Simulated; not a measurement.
# K3Ag: from a guess to a relaxed structure

Where does this trial cell of K3Ag go when cell and atoms are let free?

Method: DFT PBE, scalar-relativistic, plane waves, PAW.

2 further runs of the same task are left out: 1 that didn't finish, 1 set aside as unsound or not needed.

## 1. The starting structure

The structure is tetragonal, space group P4/mmm (No. 123). The conventional cell has a = 4.242 Å, b = 4.242 Å, c = 12.000 Å, α = 90.00°, β = 90.00°, γ = 90.00°. K (site symmetry 4mm) is surrounded by 8 K at 4.24 Å and 4 Ag at 4.24 Å. Around K (site symmetry 4/mmm) lie 12 K at 4.24 Å. Around Ag (site symmetry 4/mmm) lie 8 K at 4.24 Å and 4 Ag at 4.24 Å.

Structure file:

```cif
data_structure
_symmetry_space_group_name_H-M 'P 1'
_symmetry_Int_Tables_number 1
_cell_length_a 4.2425
_cell_length_b 4.2425
_cell_length_c 11.9995
_cell_angle_alpha 90.000
_cell_angle_beta 90.000
_cell_angle_gamma 90.000
_cell_volume 215.98
loop_
_atom_site_label
_atom_site_type_symbol
_atom_site_fract_x
_atom_site_fract_y
_atom_site_fract_z
_atom_site_occupancy
K1 K 0.00000 0.00000 0.75000 1
K2 K 0.50000 0.50000 0.50000 1
K3 K 0.00000 0.00000 0.25000 1
Ag1 Ag 0.50000 0.50000 0.00000 1
```

A structure generator made this guess: ordered superstructure of fcc (P4/mmm, No. 123). Lengths come from tabulated atomic sizes and are only a guess.

## 2. The guess as it stands, on a coarse mesh

The input, input.yaml:

```yaml
crystal:
  lattice:
    - [4.2424809, 0.0, 0.0]
    - [0.0, 4.2424809, 0.0]
    - [0.0, 0.0, 11.99954805]
  atoms:
    - { symbol: K, position: [0.0, 0.0, 0.75] }
    - { symbol: K, position: [0.5, 0.5, 0.5] }
    - { symbol: K, position: [0.0, 0.0, 0.25] }
    - { symbol: Ag, position: [0.5, 0.5, 0.0] }
basis:
  ecutwfc: 420
kpoints:
  mp_grid: { grid: [4, 4, 2] }
hamiltonian:
  xc: pbe
scf:
  occupations: { method: gaussian, width: 0.1 }
  lower_state_search: "off"
output:
  forces: true
  stress: true
  eigenvalues: true
```

Launch:

```console
$ dft run input.yaml --threads 1 --pin off --max-ram 2048MiB --backend cpu --events-out ev --progress --plain --runs-dir out
```

The program printed, cut to the lines that bear on the results:

```text
Warning: RAYON_NUM_THREADS=1 ignored (pool sized by the plan → 1); use --threads N
[...]
Pseudopotentials: kind: paw
Pseudopotential: K, paw, valence charge 9, recommended cutoff 420 eV (normal), K.paw
Pseudopotential: Ag, paw, valence charge 19, recommended cutoff 420 eV (normal), Ag.paw
Functional definition: PBE
[...]
Crystal: 4 atoms, lattice volume = 215.976 Å³
Basis set: ecut = 420 eV, 4225 PW (Γ), exchange–correlation on 60×60×162 points (8 copies of the dense FFT grid, shifted against one another)
Bands: 28, of which v1, the nominal top of the filled ones, is band 23 counted from 1 (22 counted from 0)
Symmetry: 16 space group operations
Space group: P4/mmm (ITA 123), of the structure as read, at distance tolerance 6.0e-5 Å
k-points: 12 of 32
[...]
SCF iter   1: F=—  HF=-12202.847301 eV  |F-HF|=—  |Δ(HF+E_count)|=         —  Δρ=1.58e-3  dr2=3.87e-2  ethr=1.77e-3  ⟨swp⟩=7.3  Hψ=1474  notcnv=0
[...]
SCF iter   8: F=-12202.842543 eV  HF=-12202.842543 eV  |F-HF|=3.71e-9  |Δ(HF+E_count)|=   1.40e-8  Δρ=1.39e-6  dr2=6.20e-9  ethr=2.17e-10  ⟨swp⟩=6.7  Hψ=1374  notcnv=0
[...]
SCF converged after 8 iterations
Free energy (F): -12202.842543 eV
[...]
E sigma→0 (E₀):  -12202.835649 eV
Entropy (-TS):   -0.013789 eV (-3.447 meV/atom)
Fermi energy:    3.070452 eV
[...]
--- Forces (eV/Å), atoms counted from 1 ---
  atom   1  K     -0.00000000     0.00000000     0.72259194
  atom   2  K     -0.00000000     0.00000000     0.00000000
  atom   3  K     -0.00000000     0.00000000    -0.72259194
  atom   4  Ag     0.00000000     0.00000000     0.00000000
[...]
--- Stress (GPa, compression-positive) ---
        0.577012       0.000000       0.000000
        0.000000       0.577012       0.000000
        0.000000       0.000000      -0.904891
  P = ⅓ Tr σ = 0.0830 GPa (0.830 kbar)
--- Band table (eV; the first three rows and the last of 12) ---
[...]
```

Run time: 3.4 s. Hardware: 1 thread of Arm Neoverse V2, shared host; peak memory 0.47 GiB.

From the probe: pressure 0.1 GPa, largest force 0.72 eV/Å, gap on this mesh none (metal). A cheap, loose relaxation comes first.

## 3. A loose first relaxation

input.yaml, as its differences from that of step 2:

```diff
@@ -23 +23,6 @@
   eigenvalues: true
+relax:
+  adjacent_minimum: "off"
+  f_tol: 0.04
+  max_steps: 70
+  cell: { stress_tol: 0.4 }
```

Launch:

```console
$ dft run input.yaml --threads 1 --pin off --max-ram 2048MiB --backend cpu --events-out ev --progress --plain --runs-dir out
```

The program printed:

```text
Warning: RAYON_NUM_THREADS=1 ignored (pool sized by the plan → 1); use --threads N
Engine: dft, aarch64-unknown-linux-gnu
Pseudopotentials: kind: paw
Pseudopotential: K, paw, valence charge 9, recommended cutoff 420 eV (normal), K.paw
Pseudopotential: Ag, paw, valence charge 19, recommended cutoff 420 eV (normal), Ag.paw
Functional definition: PBE
  parameter kappa = 0.804
  parameter beta = 0.06672455060314922
  exchange = pbe_x(kappa = kappa, mu = beta*pi^2/3)
  correlation = pbe_c(beta = beta)
Crystal: 4 atoms, lattice volume = 215.976 Å³
Basis set: ecut = 420 eV, 4225 PW (Γ), exchange–correlation on 60×60×162 points (8 copies of the dense FFT grid, shifted against one another)
Bands: 28, of which v1, the nominal top of the filled ones, is band 23 counted from 1 (22 counted from 0)
Symmetry: 16 space group operations
Space group: P4/mmm (ITA 123), of the structure as read, at distance tolerance 6.0e-5 Å
k-points: 12 of 32
Non-local potential: K, projectors of the file, l = 0: 3, l = 1: 2, l = 2: 2
Non-local potential: Ag, projectors of the file, l = 0: 3, l = 1: 2, l = 2: 2, l = 3: 1
PAW form: soft (Blöchl's): semilocal exchange-correlation on the pseudo side does not see the compensation charge
PAW one-centre angular grid: K, 110 points (default); XC on 64 Gauss nodes
PAW one-centre angular grid: Ag, 590 points (default); XC on 64 Gauss nodes
Initial density: superposition of atomic densities (neutral atoms: chi_scale 0, normalization atom), corrected by the library's trained network
Initial wavefunctions: pseudopotential atomic-orbital guess
Functional: x = pbe(κ = 0.804, μ = 0.2195149727645171), c = pbe(β = 0.06672455060314922)
SCF iter   1: F=—  HF=-12202.847301 eV  |F-HF|=—  |Δ(HF+E_count)|=         —  Δρ=1.58e-3  dr2=3.87e-2  ethr=1.77e-3  ⟨swp⟩=7.3  Hψ=1474  notcnv=0
preconditioner: auto → LDOS  [insulator: Δε(μ)=0.106 eV  Ē_g=4.067 eV  σ=0.100 eV  W_gap=0.52  n_scr=32 (ndim 8)  ℏωp=9.5 eV  f_vac=0.011  D(μ)=2.56/eV (n_scr^D=4)  ε∞_Penn≈6.4  β→1.0]
SCF iter   2: F=—  HF=-12202.845432 eV  |F-HF|=—  |Δ(HF+E_count)|=   1.87e-3  Δρ=2.32e-3  dr2=1.18e-2  ethr=8.40e-5  ⟨swp⟩=2.0  Hψ=514  notcnv=0
SCF iter   3: F=—  HF=-12202.842928 eV  |F-HF|=—  |Δ(HF+E_count)|=   2.50e-3  Δρ=8.27e-4  dr2=2.34e-3  ethr=2.57e-5  ⟨swp⟩=2.0  Hψ=597  notcnv=0  defer=1
SCF iter   4: F=—  HF=-12202.842573 eV  |F-HF|=—  |Δ(HF+E_count)|=   3.55e-4  Δρ=3.19e-4  dr2=6.42e-4  ethr=5.08e-6  ⟨swp⟩=2.0  Hψ=398  notcnv=0  defer=1
SCF iter   5: F=—  HF=-12202.842500 eV  |F-HF|=—  |Δ(HF+E_count)|=   7.34e-5  Δρ=1.12e-4  dr2=4.60e-5  ethr=1.39e-6  ⟨swp⟩=2.8  Hψ=485  notcnv=0  defer=1
SCF iter   6: F=—  HF=-12202.842542 eV  |F-HF|=—  |Δ(HF+E_count)|=   4.22e-5  Δρ=2.25e-5  dr2=2.51e-6  ethr=9.99e-8  ⟨swp⟩=2.0  Hψ=485  notcnv=0  defer=1
SCF iter   7: F=—  HF=-12202.842543 eV  |F-HF|=—  |Δ(HF+E_count)|=   1.13e-6  Δρ=7.01e-6  dr2=1.65e-7  ethr=5.46e-9  ⟨swp⟩=2.2  Hψ=515  notcnv=0  defer=1
SCF iter   8: F=-12202.842543 eV  HF=-12202.842543 eV  |F-HF|=3.72e-9  |Δ(HF+E_count)|=   1.40e-8  Δρ=1.39e-6  dr2=6.19e-9  ethr=2.17e-10  ⟨swp⟩=6.7  Hψ=1373  notcnv=0
SCF 1 converged in 8 iterations: F = -12202.842543 eV  dr2 = 6.19e-9
relax step   1: F+E_penalty+E_count = -12202.84254331 eV  Δ(F+E_penalty+E_count) = +0.000e0 eV  max|allowed force component| = 7.226e-1 eV/Å  Δτ_max = 0.0000 Å  P = +0.083 GPa  Ω = 215.976 Å³  (8 SCF iters, dr2 threshold 1.00e-7 eV, accepted)
Crystal: 4 atoms, lattice volume = 216.407 Å³
Basis set: ecut = 420 eV, 4207 PW (Γ), exchange–correlation on 60×60×162 points (8 copies of the dense FFT grid, shifted against one another)
Initial density: handed on by an earlier stage of this run
Initial wavefunctions: those handed on with the density
iter 1 solved again at ethr=5.45e-4 eV; its pass at ethr=3.10e-3 eV (dr2=2.51e-1 eV) is discarded
SCF iter   1: F=—  HF=-12203.161531 eV  |F-HF|=—  |Δ(HF+E_count)|=         —  Δρ=4.01e-3  dr2=2.58e-1  ethr=5.45e-4  ⟨swp⟩=1.0  Hψ=1832  notcnv=0
preconditioner: auto → Kerker (q_TF=auto, 2.108 Å⁻¹)  [metal: Δε(μ)=0.052 eV  Ē_g=4.418 eV  σ=0.100 eV  W_gap=0.28  n_scr=30 (ndim 8)  ℏωp=9.4 eV  f_vac=0.003  D(μ)=3.01/eV (n_scr^D=16)]
SCF iter   2: F=—  HF=-12203.141486 eV  |F-HF|=—  |Δ(HF+E_count)|=   2.00e-2  Δρ=1.88e-3  dr2=1.20e-1  ethr=5.45e-4  ⟨swp⟩=1.0  Hψ=336  notcnv=0
SCF iter   3: F=—  HF=-12203.127922 eV  |F-HF|=—  |Δ(HF+E_count)|=   1.36e-2  Δρ=7.51e-4  dr2=1.60e-2  ethr=2.62e-4  ⟨swp⟩=1.1  Hψ=337  notcnv=0
SCF iter   4: F=—  HF=-12203.125695 eV  |F-HF|=—  |Δ(HF+E_count)|=   2.23e-3  Δρ=5.70e-4  dr2=2.35e-3  ethr=3.47e-5  ⟨swp⟩=1.4  Hψ=381  notcnv=0  defer=1
SCF iter   5: F=—  HF=-12203.125361 eV  |F-HF|=—  |Δ(HF+E_count)|=   3.34e-4  Δρ=2.47e-4  dr2=4.64e-4  ethr=5.11e-6  ⟨swp⟩=2.0  Hψ=403  notcnv=0  defer=1
SCF iter   6: F=—  HF=-12203.125330 eV  |F-HF|=—  |Δ(HF+E_count)|=   3.09e-5  Δρ=9.40e-5  dr2=7.54e-5  ethr=1.01e-6  ⟨swp⟩=2.1  Hψ=435  notcnv=0  defer=1
SCF iter   7: F=—  HF=-12203.125393 eV  |F-HF|=—  |Δ(HF+E_count)|=   6.24e-5  Δρ=3.54e-5  dr2=1.44e-5  ethr=1.64e-7  ⟨swp⟩=2.0  Hψ=369  notcnv=0  defer=1
SCF iter   8: F=—  HF=-12203.125393 eV  |F-HF|=—  |Δ(HF+E_count)|=   1.36e-7  Δρ=1.42e-5  dr2=3.45e-6  ethr=3.12e-8  ⟨swp⟩=2.0  Hψ=414  notcnv=0  defer=1
SCF iter   9: F=-12203.125393 eV  HF=-12203.125393 eV  |F-HF|=1.21e-7  |Δ(HF+E_count)|=   2.75e-7  Δρ=5.77e-6  dr2=2.59e-7  ethr=8.70e-10  ⟨swp⟩=4.6  Hψ=1399  notcnv=0
SCF 2 converged in 9 iterations: F = -12203.125393 eV  dr2 = 2.59e-7
relax step   2: F+E_penalty+E_count = -12203.12539254 eV  Δ(F+E_penalty+E_count) = -2.828e-1 eV  max|allowed force component| = 6.133e-1 eV/Å  Δτ_max = 0.1950 Å  P = -0.129 GPa  Ω = 216.407 Å³  energy of the carried Pulay correction = -1.798e-5 eV  (9 SCF iters, dr2 threshold 4.00e-7 eV, accepted)
Crystal: 4 atoms, lattice volume = 214.322 Å³
Basis set: ecut = 420 eV, 4127 PW (Γ), exchange–correlation on 60×60×162 points (8 copies of the dense FFT grid, shifted against one another)
iter 1 solved again at ethr=8.61e-4 eV; its pass at ethr=3.10e-3 eV (dr2=3.96e-1 eV) is discarded
SCF iter   1: F=—  HF=-12203.414218 eV  |F-HF|=—  |Δ(HF+E_count)|=         —  Δρ=4.33e-3  dr2=4.06e-1  ethr=8.61e-4  ⟨swp⟩=1.0  Hψ=1823  notcnv=0
preconditioner: auto → Kerker (q_TF=auto, 2.111 Å⁻¹)  [metal: Δε(μ)=0.008 eV  Ē_g=4.524 eV  σ=0.100 eV  W_gap=0.04  n_scr=30 (ndim 8)  ℏωp=9.5 eV  f_vac=0.000  D(μ)=2.96/eV (n_scr^D=16)]
SCF iter   2: F=—  HF=-12203.386455 eV  |F-HF|=—  |Δ(HF+E_count)|=   2.78e-2  Δρ=2.29e-3  dr2=2.26e-1  ethr=8.61e-4  ⟨swp⟩=1.0  Hψ=336  notcnv=0
SCF iter   3: F=—  HF=-12203.361524 eV  |F-HF|=—  |Δ(HF+E_count)|=   2.49e-2  Δρ=1.33e-3  dr2=1.16e-2  ethr=4.91e-4  ⟨swp⟩=1.3  Hψ=340  notcnv=0
SCF iter   4: F=—  HF=-12203.359865 eV  |F-HF|=—  |Δ(HF+E_count)|=   1.66e-3  Δρ=6.18e-4  dr2=1.42e-3  ethr=2.51e-5  ⟨swp⟩=2.0  Hψ=520  notcnv=0
SCF iter   5: F=—  HF=-12203.359717 eV  |F-HF|=—  |Δ(HF+E_count)|=   1.48e-4  Δρ=2.42e-4  dr2=3.42e-4  ethr=3.09e-6  ⟨swp⟩=2.0  Hψ=526  notcnv=0
SCF iter   6: F=—  HF=-12203.359792 eV  |F-HF|=—  |Δ(HF+E_count)|=   7.47e-5  Δρ=7.05e-5  dr2=3.34e-5  ethr=7.44e-7  ⟨swp⟩=2.0  Hψ=423  notcnv=0
SCF iter   7: F=—  HF=-12203.359794 eV  |F-HF|=—  |Δ(HF+E_count)|=   1.63e-6  Δρ=2.40e-5  dr2=8.17e-6  ethr=7.26e-8  ⟨swp⟩=2.4  Hψ=421  notcnv=0
SCF iter   8: F=—  HF=-12203.359794 eV  |F-HF|=—  |Δ(HF+E_count)|=   4.78e-7  Δρ=1.12e-5  dr2=5.84e-7  ethr=1.78e-8  ⟨swp⟩=2.0  Hψ=367  notcnv=0
SCF iter   9: F=-12203.359794 eV  HF=-12203.359794 eV  |F-HF|=1.83e-8  |Δ(HF+E_count)|=   6.54e-8  Δρ=2.79e-6  dr2=7.47e-8  ethr=8.70e-10  ⟨swp⟩=5.9  Hψ=1309  notcnv=0
SCF 3 converged in 9 iterations: F = -12203.359794 eV  dr2 = 7.47e-8
relax step   3: F+E_penalty+E_count = -12203.35979426 eV  Δ(F+E_penalty+E_count) = -2.344e-1 eV  max|allowed force component| = 5.376e-1 eV/Å  Δτ_max = 0.1966 Å  P = -0.203 GPa  Ω = 214.322 Å³  energy of the carried Pulay correction = +6.922e-5 eV  (9 SCF iters, dr2 threshold 4.00e-7 eV, accepted)
[... 14 lines left out ...]
relax step   4: F+E_penalty+E_count = -12203.56670447 eV  Δ(F+E_penalty+E_count) = -2.069e-1 eV  max|allowed force component| = 4.525e-1 eV/Å  Δτ_max = 0.1968 Å  P = -0.190 GPa  Ω = 211.539 Å³  energy of the carried Pulay correction = +1.869e-4 eV  (9 SCF iters, dr2 threshold 4.00e-7 eV, accepted)
[... 14 lines left out ...]
relax step   5: F+E_penalty+E_count = -12203.72052563 eV  Δ(F+E_penalty+E_count) = -1.538e-1 eV  max|allowed force component| = 2.582e-1 eV/Å  Δτ_max = 0.1969 Å  P = -0.066 GPa  Ω = 208.747 Å³  energy of the carried Pulay correction = +3.065e-4 eV  (9 SCF iters, dr2 threshold 4.00e-7 eV, accepted)
[... 14 lines left out ...]
relax step   6: F+E_penalty+E_count = -12203.76988383 eV  Δ(F+E_penalty+E_count) = -4.936e-2 eV  max|allowed force component| = 2.441e-2 eV/Å  Δτ_max = 0.1950 Å  P = +0.170 GPa  Ω = 207.194 Å³  energy of the carried Pulay correction = +3.738e-4 eV  (8 SCF iters, dr2 threshold 4.00e-7 eV, accepted)
Basis set: ecut = 420 eV, 4013 PW (Γ), exchange–correlation on 60×60×150 points (8 copies of the dense FFT grid, shifted against one another)
Initial wavefunctions: pseudopotential atomic-orbital guess (no wavefunctions were taken with the density)
iter 1 solved again at ethr=4.34e-8 eV; its pass at ethr=3.10e-3 eV (dr2=2.00e-5 eV) is discarded
SCF iter   1: F=—  HF=-12203.769598 eV  |F-HF|=—  |Δ(HF+E_count)|=         —  Δρ=6.15e-5  dr2=1.23e-6  ethr=4.34e-8  ⟨swp⟩=3.8  Hψ=2419  notcnv=0
preconditioner: auto → Kerker (q_TF=auto, 2.123 Å⁻¹)  [metal: Δε(μ)=0.054 eV  Ē_g=4.821 eV  σ=0.100 eV  W_gap=0.30  n_scr=30 (ndim 8)  ℏωp=9.7 eV  f_vac=0.000  D(μ)=3.35/eV (n_scr^D=18)]
SCF iter   2: F=—  HF=-12203.769498 eV  |F-HF|=—  |Δ(HF+E_count)|=   1.00e-4  Δρ=3.10e-5  dr2=3.89e-7  ethr=2.68e-9  ⟨swp⟩=2.0  Hψ=600  notcnv=0
SCF iter   3: F=—  HF=-12203.769500 eV  |F-HF|=—  |Δ(HF+E_count)|=   2.45e-6  Δρ=6.21e-6  dr2=7.85e-8  ethr=8.46e-10  ⟨swp⟩=2.0  Hψ=577  notcnv=0
SCF iter   4: F=—  HF=-12203.769501 eV  |F-HF|=—  |Δ(HF+E_count)|=   4.60e-8  Δρ=1.27e-6  dr2=2.93e-8  ethr=1.71e-10  ⟨swp⟩=2.0  Hψ=412  notcnv=0
SCF iter   5: F=-12203.769501 eV  HF=-12203.769501 eV  |F-HF|=1.27e-9  |Δ(HF+E_count)|=   3.70e-9  Δρ=6.04e-7  dr2=2.44e-9  ethr=5.57e-12  ⟨swp⟩=3.7  Hψ=1276  notcnv=0
SCF 7 converged in 5 iterations: F = -12203.769501 eV  dr2 = 2.44e-9
relax step   7: F+E_penalty+E_count = -12203.76950051 eV  Δ(F+E_penalty+E_count) = +3.833e-4 eV  max|allowed force component| = 2.454e-2 eV/Å  Δτ_max = 0.0000 Å  P = +0.169 GPa  Ω = 207.194 Å³  stress off target by 1.80e-1 GPa  SCF on the basis re-selected at this cell (its energy is not comparable with the rows above)  (5 SCF iters)
basis re-selected at this cell: Δ(F+E_penalty+E_count) = +3.833e-4 eV, ΔP = -0.001 GPa vs the last step (what re-selecting the basis moved, of the pressure what is left beyond the Pulay correction that the steps carried, after the strain that the cell walked since its last selection, with what the two solves' SCF thresholds leave and, on support functions, any second-order correction that the steps lacked; it is no measure of the basis error at this ecutwfc). The dense FFT grid was sized anew with the basis: this SCF ran on 30×30×75 points, the steps before it on 30×30×81, so part of this shift can come from that change (see relax.cell in the input reference). This SCF's stress stands 1.80e-1 GPa from its target on what of the cell is left free (relax.cell.stress_tol is 4.00e-1 GPa) and its largest allowed force component is 2.45e-2 eV/Å (relax.f_tol is 4.00e-2 eV/Å): within both
SCF converged after 5 iterations
Free energy (F): -12203.769501 eV
Harris-Foulkes:  -12203.769501 eV  (|F-HF|=1.27e-9)
Internal energy: -12203.752773 eV  (E = F + TS)
E sigma→0 (E₀):  -12203.761137 eV
Entropy (-TS):   -0.016727 eV (-4.182 meV/atom)
Fermi energy:    3.544630 eV
--- Per-component energies (eV) ---
  E_band       = -866.270903
  E_kinetic    = 1287.395729
  E_local      = -7620.700848  (includes V_loc(G=0)·N_el)
  E_nonlocal   = 118.835790
  E_hartree    = 3286.935582
  E_xc         = -586.853007
  E_vxc        = -724.711600  (∫ρ·V_xc dr)
  E_paw        = -6248.791819  (= ΣΔE_a)
  E_vpaw       = -500.958589  (= ΣTr[D̂ρ^β])
  E_aug_tail   = 0.000300  (compensation charges beyond the density's cutoff)
  E_ewald      = -2440.574500
  E_smearing   = -0.016727  (= −TS)
  E_closure    = -0.000000  (closes the sum)
  Σ components = -12203.769501   (vs F -12203.769501, Δ=0.00e0)
--- Forces (eV/Å), atoms counted from 1 ---
  atom   1  K      0.00000000     0.00000000    -0.02453902
  atom   2  K      0.00000000    -0.00000000    -0.00000000
  atom   3  K     -0.00000000     0.00000000     0.02453902
  atom   4  Ag     0.00000000    -0.00000000    -0.00000000
  max |Σ_I F_I| component: 3.47e-18 eV/Å
--- Stress (GPa, compression-positive) ---
        0.180124      -0.000000      -0.000000
       -0.000000       0.180124      -0.000000
       -0.000000      -0.000000       0.147517
  P = ⅓ Tr σ = 0.1693 GPa (1.693 kbar)
--- Band table (eV; the first three rows and the last of 12) ---
  k-point 0: bands = ["-88.1210", "-51.6090", "-51.6090", "-51.6007", "-28.8022", "-28.1613", "-28.1500", "-12.2858", "-12.2505", "-12.2505", "-11.7621", "-11.6145", "-11.6070", "-11.6070", "-11.5918", "-11.5918", "-0.6604", "-0.5768", "-0.4601", "-0.4601", "-0.4548", "0.2448", "1.9159", "2.4753", "5.3273", "5.4695", "6.3443", "7.2501"]
  k-point 1: bands = ["-88.1210", "-51.6090", "-51.6090", "-51.6007", "-28.8022", "-28.1613", "-28.1500", "-12.2860", "-12.2505", "-12.2505", "-11.7610", "-11.6155", "-11.6070", "-11.6070", "-11.5918", "-11.5918", "-0.6604", "-0.5767", "-0.4601", "-0.4601", "-0.4548", "0.2983", "1.5064", "3.5780", "3.7372", "6.3738", "6.9574", "6.9830"]
  k-point 2: bands = ["-88.1210", "-51.6092", "-51.6090", "-51.6007", "-28.8001", "-28.1591", "-28.1479", "-12.2933", "-12.2810", "-12.2469", "-11.7548", "-11.6542", "-11.6344", "-11.6111", "-11.6035", "-11.5875", "-0.6186", "-0.5243", "-0.4998", "-0.4899", "-0.4668", "0.7691", "2.4160", "3.0382", "5.1460", "5.5074", "5.5643", "6.1662"]
  k-point 11: bands = ["-88.1210", "-51.6093", "-51.6093", "-51.6006", "-28.7940", "-28.1527", "-28.1417", "-12.3246", "-12.3246", "-12.2671", "-11.7379", "-11.6859", "-11.6859", "-11.6669", "-11.6669", "-11.5994", "-0.6300", "-0.5398", "-0.5398", "-0.4341", "-0.3190", "2.7929", "4.5441", "4.5441", "4.6447", "4.7451", "5.5453", "5.5453"]
--- Relaxed structure (6 steps of the walk, 6 accepted, 1 SCFs on fresh bases) ---
  F+E_penalty+E_count = -12203.76950051 eV   max|allowed force component| = 2.454e-2 eV/Å   (the final SCF, on the basis selected at the relaxed cell)
  cell:  # Å, volume = 207.1939 Å³
    - [4.30778297813761, 0.0, 0.0]
    - [0.0, 4.30778297813761, 0.0]
    - [0.0, 0.0, 11.16527390516085]
  atoms:
    - { symbol: K, position: [2.2829768552641537e-35, -1.296720879014047e-36, 0.8316912554250593] }
    - { symbol: K, position: [0.49999999999999994, 0.49999999999999994, 0.5] }
    - { symbol: K, position: [2.3799538440793067e-35, -1.2745547101420119e-36, 0.16830874457494072] }
    - { symbol: Ag, position: [0.49999999999999994, 0.49999999999999994, -5.782629374868189e-19] }
```

Run time: 26 s. Hardware: 1 thread of Arm Neoverse V2, shared host; peak memory 0.49 GiB.

Relaxation path:

| step | energy from step 1 (eV/cell) | largest force component (eV/Å) | pressure (GPa) | volume (Å³) |
| --- | --- | --- | --- | --- |
| 1 | 0.0000 | 0.7226 | 0.08 | 215.98 |
| 2 | -0.2828 | 0.6133 | -0.13 | 216.41 |
| 3 | -0.5173 | 0.5376 | -0.20 | 214.32 |
| 4 | -0.7242 | 0.4525 | -0.19 | 211.54 |
| 5 | -0.8780 | 0.2582 | -0.07 | 208.75 |
| 6 | -0.9273 | 0.0244 | 0.17 | 207.19 |
| 7 | -0.9270 | 0.0245 | 0.17 | 207.19 |

Step 1 is the start. Step 7 repeats the geometry before it on a plane-wave basis chosen anew for that cell, so its energy need not be comparable with the rows above.

|  | before | after | change |
| --- | --- | --- | --- |
| a (Å) | 4.242 | 4.308 | +1.5 % |
| b (Å) | 4.242 | 4.308 | +1.5 % |
| c (Å) | 12.000 | 11.165 | -7.0 % |
| volume (Å³/atom) | 53.99 | 51.80 | -4.1 % |
| shortest distance (Å) | 4.242 | 3.579 | -15.6 % |
| space group (0.01 Å) | P4/mmm | P4/mmm | same |

Forces and stress were held to the start's 16 operations: a distortion of lower symmetry was not tested.

(Continued in part 2 of 2.)
